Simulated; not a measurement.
# GePt2: the cost of one run

Program: an electronic-structure code. Level of theory: DFT PBE, scalar-relativistic, plane waves, PAW. These are calculated values, not measurements.

1 further run of the same task is left out (set aside as unsound or not needed). Runs told in other sessions of the task aren't counted.

## 1. The system as given

Symmetry: P-62m, No. 189, hexagonal system. The conventional cell has a = 6.824 Å, b = 6.824 Å, c = 3.538 Å, α = 90.00°, β = 90.00°, γ = 120.00°. Around Ge (site symmetry -6) lie 9 Pt at 2.46 to 2.78 Å. Ge (site symmetry -62m) has 9 Pt at 2.57 to 2.63 Å in its first shell of neighbours. Pt (site symmetry m2m) is surrounded by 5 Ge at 2.57 to 2.78 Å and 6 Pt at 2.91 to 2.92 Å. Around Pt (site symmetry m2m) lie 4 Ge at 2.46 to 2.63 Å.

As a file:

```cif
data_structure
_symmetry_space_group_name_H-M 'P-62m'
_symmetry_Int_Tables_number 189
_cell_length_a 6.8243
_cell_length_b 6.8243
_cell_length_c 3.5378
_cell_angle_alpha 90.000
_cell_angle_beta 90.000
_cell_angle_gamma 120.000
_cell_volume 142.69
loop_
_atom_site_label
_atom_site_type_symbol
_atom_site_symmetry_multiplicity
_atom_site_Wyckoff_symbol
_atom_site_fract_x
_atom_site_fract_y
_atom_site_fract_z
_atom_site_occupancy
Ge1 Ge 2 c 0.66667 0.33333 0.00000 1
Ge2 Ge 1 b 0.00000 0.00000 0.50000 1
Pt1 Pt 3 g 0.62316 0.00000 0.50000 1
Pt2 Pt 3 f 0.00000 0.28484 0.00000 1
```

It goes back to an entry of the Materials Project, which need not be the stable form.

It is the result of an earlier relaxation at this level (volume 15.85 Å³/atom; gap on the mesh: none (metal)).

Reference energy of this cell: -88026.1528 eV (9 atoms, 6×6×10 mesh, zero smearing).

## 2. Next cell: Ge and Pt exchanged on 2 pairs of sites drawn at random in a supercell of the crystal

In a supercell of the relaxed crystal with 18 atoms, 2 Ge and as many Pt trade places (33 % of the Ge sites); all atoms are shaken by 0.02 Å.

The cell holds 12 Pt, 6 Ge: a = 6.824 Å, b = 6.824 Å, c = 7.076 Å, α = 90.00°, β = 90.00°, γ = 120.00°.

## 3. Relaxing on a coarse mesh

A cheap relaxation: coarse mesh, no symmetry, loose thresholds.

input.yaml

```yaml
crystal:
  lattice:
    - [3.4121643757, -5.9100420625, 0.0]
    - [-6.8243287514, 0.0, 0.0]
    - [0.0, 0.0, -7.0756388054]
  atoms:
    - { symbol: Pt, position: [0.6675271684, 0.3333537537, 0.499686549] }
    - { symbol: Ge, position: [0.6685729509, 0.3348543549, 0.999753797] }
    - { symbol: Ge, position: [0.3331330381, 0.6746201376, 0.4997104217] }
    - { symbol: Ge, position: [0.3335294442, 0.6669067394, 0.9999135992] }
    - { symbol: Ge, position: [0.9963162435, 0.0025985139, 0.2467133076] }
    - { symbol: Pt, position: [0.0013674986, 0.0032321352, 0.7494911254] }
    - { symbol: Pt, position: [0.993108072, 0.3764676344, 0.2497129681] }
    - { symbol: Pt, position: [0.0005334907, 0.3805665454, 0.7473713113] }
    - { symbol: Ge, position: [0.6213339169, 0.618077101, 0.2496879696] }
    - { symbol: Pt, position: [0.6205354392, 0.6197738203, 0.754753472] }
    - { symbol: Pt, position: [0.372101822, 0.0012266061, 0.2519159125] }
    - { symbol: Pt, position: [0.3800130616, 0.0010845243, 0.7504061294] }
    - { symbol: Pt, position: [0.7104049931, 0.0011527922, 0.5025136265] }
    - { symbol: Pt, position: [0.7186990653, 0.0001139315, 0.9946376515] }
    - { symbol: Pt, position: [0.2801741162, 0.2818804261, 0.4979906567] }
    - { symbol: Pt, position: [0.2869784396, 0.2912270744, 0.0044649945] }
    - { symbol: Pt, position: [0.0012578115, 0.7179157045, 0.4977742782] }
    - { symbol: Ge, position: [0.9970445552, 0.7179345982, 0.9989070515] }
  symmetry: { detect: false }
basis:
  ecutwfc: 420
kpoints:
  mp_grid: { grid: [2, 2, 2], shift: [0.5, 0.5, 0.5] }
hamiltonian:
  xc: pbe
scf:
  occupations: { method: gaussian, width: 0.1 }
  lower_state_search: "off"
output:
  forces: true
  stress: true
  eigenvalues: true
relax:
  adjacent_minimum: "off"
  f_tol: 0.04
  max_steps: 50
  cell: { stress_tol: 0.3 }
```

Started as:

```bash
$ dft run input.yaml --threads 4 --pin off --max-ram 9216MiB --backend cpu --events-out ev --progress --plain --runs-dir out
```

**Question.** How long does this run take on 4 threads of AMD EPYC 7R43 (Zen 3), shared host, and how much memory does it need?

About 5 min, with a peak of 1.4 GiB.
